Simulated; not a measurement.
# PtSe3: a trial structure relaxed

Where does PtSe3 go from the start given, Ni3Sn (D0_19) type (P6_3/mmc, No. 194)?

Computed with an electronic-structure code (DFT PBE, scalar-relativistic, plane waves, PAW, unless a step's input says otherwise).

**1. Starting point**

It takes space group P6_3/mmc (No. 194, hexagonal). Conventional cell: a = 6.488 Å, b = 6.488 Å, c = 5.208 Å, α = 90.00°, β = 90.00°, γ = 120.00°. Pt (site symmetry -6m2) has 12 Se at 3.21 to 3.24 Å as nearest neighbours. Se (site symmetry mm2) is surrounded by 4 Pt at 3.21 to 3.24 Å and 8 Se at 3.21 to 3.25 Å.

As a file:

```cif
data_structure
_symmetry_space_group_name_H-M 'P 1'
_symmetry_Int_Tables_number 1
_cell_length_a 6.4882
_cell_length_b 6.4882
_cell_length_c 5.2077
_cell_angle_alpha 90.000
_cell_angle_beta 90.000
_cell_angle_gamma 120.000
_cell_volume 189.85
loop_
_atom_site_label
_atom_site_type_symbol
_atom_site_fract_x
_atom_site_fract_y
_atom_site_fract_z
_atom_site_occupancy
Pt1 Pt 0.33333 0.66667 0.25000 1
Pt2 Pt 0.66667 0.33333 0.75000 1
Se1 Se 0.83300 0.66600 0.25000 1
Se2 Se 0.16700 0.83300 0.75000 1
Se3 Se 0.33400 0.16700 0.25000 1
Se4 Se 0.16700 0.33400 0.75000 1
Se5 Se 0.83300 0.16700 0.25000 1
Se6 Se 0.66600 0.83300 0.75000 1
```

This is candidate A: Ni3Sn (D0_19) type (P6_3/mmc, No. 194).

**2. A first look at the start (candidate A)**

Input file input.yaml:

```yaml
crystal:
  lattice:
    - [6.4881507945, 0.0, 0.0]
    - [-3.2440753973, 5.6189034117, 0.0]
    - [0.0, 0.0, 5.2077420844]
  atoms:
    - { symbol: Pt, position: [0.3333333333, 0.6666666667, 0.25] }
    - { symbol: Pt, position: [0.6666666667, 0.3333333333, 0.75] }
    - { symbol: Se, position: [0.833, 0.666, 0.25] }
    - { symbol: Se, position: [0.167, 0.833, 0.75] }
    - { symbol: Se, position: [0.334, 0.167, 0.25] }
    - { symbol: Se, position: [0.167, 0.334, 0.75] }
    - { symbol: Se, position: [0.833, 0.167, 0.25] }
    - { symbol: Se, position: [0.666, 0.833, 0.75] }
basis:
  ecutwfc: 420
kpoints:
  mp_grid: { grid: [3, 3, 4] }
hamiltonian:
  xc: pbe
scf:
  occupations: { method: gaussian, width: 0.1 }
  lower_state_search: "off"
output:
  forces: true
  stress: true
  eigenvalues: true
```

Standard output, cut to the lines that bear on the results:

```text
[...]
SCF converged after 8 iterations
Free energy (F): -57853.031843 eV
[...]
E sigma→0 (E₀):  -57853.009713 eV
Entropy (-TS):   -0.044261 eV (-5.533 meV/atom)
Fermi energy:    9.679182 eV
[...]
--- Forces (eV/Å), atoms counted from 1 ---
  atom   1  Pt    -0.00000000    -0.00000000     0.00000000
  atom   2  Pt     0.00000000     0.00000000     0.00000000
  atom   3  Se     0.00000000    -0.49162399     0.00000000
  atom   4  Se     0.42575886    -0.24581200     0.00000000
  atom   5  Se     0.42575886     0.24581200     0.00000000
  atom   6  Se    -0.00000000     0.49162399     0.00000000
  atom   7  Se    -0.42575886     0.24581200     0.00000000
  atom   8  Se    -0.42575886    -0.24581200     0.00000000
[...]
--- Stress (GPa, compression-positive) ---
      -11.199116       0.000000       0.000000
        0.000000     -11.199116       0.000000
        0.000000       0.000000     -14.032466
  P = ⅓ Tr σ = -12.1436 GPa (-121.436 kbar)
--- Band table (eV; the first three rows and the last of 9) ---
[...]
```

Run time: 6.4 s. Hardware: 1 thread of an Arm CPU, shared host; peak memory 0.48 GiB.

The probe gives pressure -12.1 GPa, largest force 0.49 eV/Å, gap on this mesh none (metal). Stress or forces are large, so a loose relaxation on a coarse mesh comes first.

[end of part 1 of 4]
